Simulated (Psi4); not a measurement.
# BCl2F (SMILES FB(Cl)Cl): MP2/3-21G (density fitting, density fitting for correlation, sweep point 2)

What is the vertical ionisation energy of BCl2F at MP2/3-21G (density fitting, density fitting for correlation, sweep point 2)? 

The calculation is run with Psi4 1.11.

### Step 1. The molecule

BCl2F: 4 atoms, total charge 0, spin state singlet. As SMILES, `FB(Cl)Cl`. Geometry: relaxed at GFN2-xTB.

Bond lengths: B1–Cl2 1.712 Å, B1–Cl3 1.712 Å, B1–F4 1.323 Å. Angles: Cl2–B1–Cl3 123.6°, Cl2–B1–F4 118.2°, Cl3–B1–F4 118.2°.

### Step 2. A single-point energy at MP2/3-21G (density fitting, density fitting for correlation, sweep point 2)

Contents of run.py:

```python
import psi4

psi4.set_memory(1600000000)
psi4.set_num_threads(1)
psi4.set_output_file('output.dat', False)

mol = psi4.geometry("""
0 1
B     -0.037880    -0.063210    -0.000480
Cl     1.671570    -0.146640     0.013750
Cl    -0.914230     1.407130    -0.016990
F     -0.719460    -1.197280     0.003720
symmetry c1
""")

psi4.set_options({
    'basis': '3-21G',
    'puream': True,
    'scf_type': 'df',
    'num_frozen_docc': 12,
})

result, w = psi4.energy("mp2", return_wfn=True)
print('E =', round(result, 9))
for k, v in sorted(psi4.core.scalar_variables().items()):
    print(f'{k:45s} {v:18.10f}')
```

On the command line:

```console
$ python run.py
```

output.dat, shortened:

```text
[...]
  Running in c1 symmetry.
[...]
  Nuclear repulsion =  183.247378343285163
[...]
  Multiplicity = 1
[...]
  Nalpha       = 24
  Nbeta        = 24
[...]
    Number of basis functions: 44
[...]
   @DF-RHF iter   1: -1038.11467379775195   -2.09242e-01   7.44847e-03 ADIIS/DIIS
[...]
   @DF-RHF iter  11: -1038.17341801307998    6.82121e-13   1.36560e-09 DIIS
[...]
    Orbital Energies [Eh]
    ---------------------
    Doubly Occupied:
       1A   -104.141979     2A   -104.141743     3A    -26.238016
       4A    -10.540939     5A    -10.540197     6A     -8.003715
       7A     -8.003583     8A     -7.999708     9A     -7.999659
      10A     -7.999322    11A     -7.999190    12A     -7.776820
      13A     -1.665822    14A     -1.197382    15A     -1.154914
      16A     -0.810574    17A     -0.739735    18A     -0.720764
      19A     -0.675511    20A     -0.571334    21A     -0.541836
      22A     -0.525229    23A     -0.498736    24A     -0.486822
[...]
  @DF-RHF Final Energy: -1038.17341801307998
   => Energetics <=
    Nuclear Repulsion Energy =            183.2473783432851633
    One-Electron Energy =               -1800.8945297431432664
    Two-Electron Energy =                 579.4737333867780080
    Total Energy =                      -1038.1734180130802088
[...]
 Multipole Moments:
 ------------------------------------------------------------------------------------
     Multipole            Electronic (a.u.)      Nuclear  (a.u.)        Total (a.u.)
 ------------------------------------------------------------------------------------
 L = 1.  Multiply by 2.5417464519 to convert [e a0] to [Debye]
 Dipole X            :         -0.4860901            0.4839588           -0.0021313
 Dipole Y            :         -0.8100816            0.8055345           -0.0045471
 Dipole Z            :          0.0004607           -0.0018725           -0.0014118
 Magnitude           :                                                    0.0052165
[...]
```

The script printed:

```text
E = -1038.436451259
CURRENT CORRELATION ENERGY                         -0.2630332457
CURRENT ENERGY                                  -1038.4364512588
CURRENT REFERENCE ENERGY                        -1038.1734180131
CUSTOM SCS-MP2 CORRELATION ENERGY                  -0.2556511255
CUSTOM SCS-MP2 TOTAL ENERGY                     -1038.4290691385
DD SOLVATION ENERGY                                 0.0000000000
HF KINETIC ENERGY                                1037.3115052055
HF POTENTIAL ENERGY                             -2075.4849232186
HF TOTAL ENERGY                                 -1038.1734180131
HF VIRIAL RATIO                                     2.0008309103
MP2 CORRELATION ENERGY                             -0.2630332457
MP2 DOUBLES ENERGY                                 -0.2630332457
MP2 OPPOSITE-SPIN CORRELATION ENERGY               -0.1938154349
MP2 SAME-SPIN CORRELATION ENERGY                   -0.0692178109
MP2 SINGLES ENERGY                                 -0.0000000000
MP2 TOTAL ENERGY                                -1038.4364512588
NUCLEAR REPULSION ENERGY                          183.2473783433
ONE-ELECTRON ENERGY                             -1800.8945297431
PCM POLARIZATION ENERGY                             0.0000000000
PE ENERGY                                           0.0000000000
SCF ITERATION ENERGY                            -1038.1734180131
SCF ITERATIONS                                     11.0000000000
SCF TOTAL ENERGY                                -1038.1734180131
SCS-MP2 CORRELATION ENERGY                         -0.2556511255
SCS-MP2 TOTAL ENERGY                            -1038.4290691385
TWO-ELECTRON ENERGY                               579.4737333868
```

It took 1.2 s on 1 thread of AMD EPYC 9R45 (Zen 5), shared host; peak memory 0.19 GiB.

### Step 3. The doublet cation, same level

Contents of job.py:

```python
import psi4

psi4.set_memory(1600000000)
psi4.set_num_threads(1)
psi4.set_output_file('run.log', False)

m = psi4.geometry("""
1 2
B     -0.037880    -0.063210    -0.000480
Cl     1.671570    -0.146640     0.013750
Cl    -0.914230     1.407130    -0.016990
F     -0.719460    -1.197280     0.003720
symmetry c1
""")

psi4.set_options({
    'basis': '3-21G',
    'reference': 'uhf',
    'puream': True,
    'scf_type': 'df',
    'num_frozen_docc': 12,
    'maxiter': 150,
})

result = psi4.energy('mp2')
print(f'total energy {result:.8f} hartree = {result * 27.211386:.5f} eV')
```

On the command line:

```console
$ python job.py
```

run.log, shortened:

```text
[...]
  Running in c1 symmetry.
[...]
  Nuclear repulsion =  183.247378343285163
[...]
  Multiplicity = 2
[...]
  Nalpha       = 24
  Nbeta        = 23
[...]
    Number of basis functions: 44
[...]
   @DF-UHF iter   1: -1037.63323201131948    2.72200e-01   8.15847e-03 ADIIS/DIIS
[...]
   @DF-UHF iter  20: -1037.71613307922257   -6.59384e-12   8.64218e-09 DIIS
[...]
   @S^2 Observed:                7.749500829E-01
[...]
    Orbital Energies [Eh]
    ---------------------
    Alpha Occupied:
       1A   -104.465213     2A   -104.464922     3A    -26.466164
       4A    -10.860930     5A    -10.860172     6A     -8.332613
       7A     -8.332385     8A     -8.319365     9A     -8.319153
      10A     -8.316177    11A     -8.316001    12A     -8.035055
      13A     -1.887861    14A     -1.508226    15A     -1.469442
      16A     -1.037207    17A     -0.976917    18A     -0.963265
      19A     -0.940298    20A     -0.841127    21A     -0.831696
      22A     -0.819674    23A     -0.813474    24A     -0.790476
    Alpha Virtual:
      25A     -0.139329    26A     -0.051406    27A      0.108847
[...]
  @DF-UHF Final Energy: -1037.71613307922257
   => Energetics <=
    Nuclear Repulsion Energy =            183.2473783432851633
    One-Electron Energy =               -1787.2965168176606312
    Two-Electron Energy =                 566.3330053951528953
    Total Energy =                      -1037.7161330792225726
  UHF NO Occupations:
  HONO-2 :   22  A 1.9996859
  HONO-1 :   23  A 1.9881734
[...]
 Multipole Moments:
 ------------------------------------------------------------------------------------
     Multipole            Electronic (a.u.)      Nuclear  (a.u.)        Total (a.u.)
 ------------------------------------------------------------------------------------
 L = 1.  Multiply by 2.5417464519 to convert [e a0] to [Debye]
 Dipole X            :         -0.1613057            0.4839588            0.3226531
 Dipole Y            :         -0.2717884            0.8055345            0.5337461
 Dipole Z            :         -0.0011373           -0.0018725           -0.0030098
 Magnitude           :                                                    0.6236978
[...]
```

Standard output:

```text
total energy -1037.99062607 hartree = -28245.16359 eV
```

Wall time 1.2 s (1 thread of AMD EPYC 9R45 (Zen 5), shared host); peak memory 0.19 GiB.

### Step 4. Summary of results

At MP2/3-21G (density fitting, density fitting for correlation, sweep point 2), 12 core orbitals frozen:

```
                                                                  quantity           value
                                               singlet BCl2F: total energy  -1038.43645 Eh
                        singlet BCl2F: HOMO energy (Hartree–Fock orbitals)       -13.25 eV
                        singlet BCl2F: LUMO energy (Hartree–Fock orbitals)         2.74 eV
                      singlet BCl2F: HOMO–LUMO gap (Hartree–Fock orbitals)        15.99 eV
               singlet BCl2F: correlation energy (12 core orbitals frozen)      -263.0 mEh
                                              doublet cation: total energy  -1037.99063 Eh
doublet cation: HOMO energy (Hartree–Fock orbitals) (highest over α and β)       -18.59 eV
 doublet cation: LUMO energy (Hartree–Fock orbitals) (lowest over α and β)       -11.63 eV
              doublet cation: correlation energy (12 core orbitals frozen)      -274.5 mEh
                         doublet cation: ⟨S²⟩ of the reference determinant           0.775
                        vertical ionisation energy (to the doublet cation)       12.132 eV
```

**Reading.** Removing an electron at fixed nuclei costs 12.13 eV (280 kcal/mol).
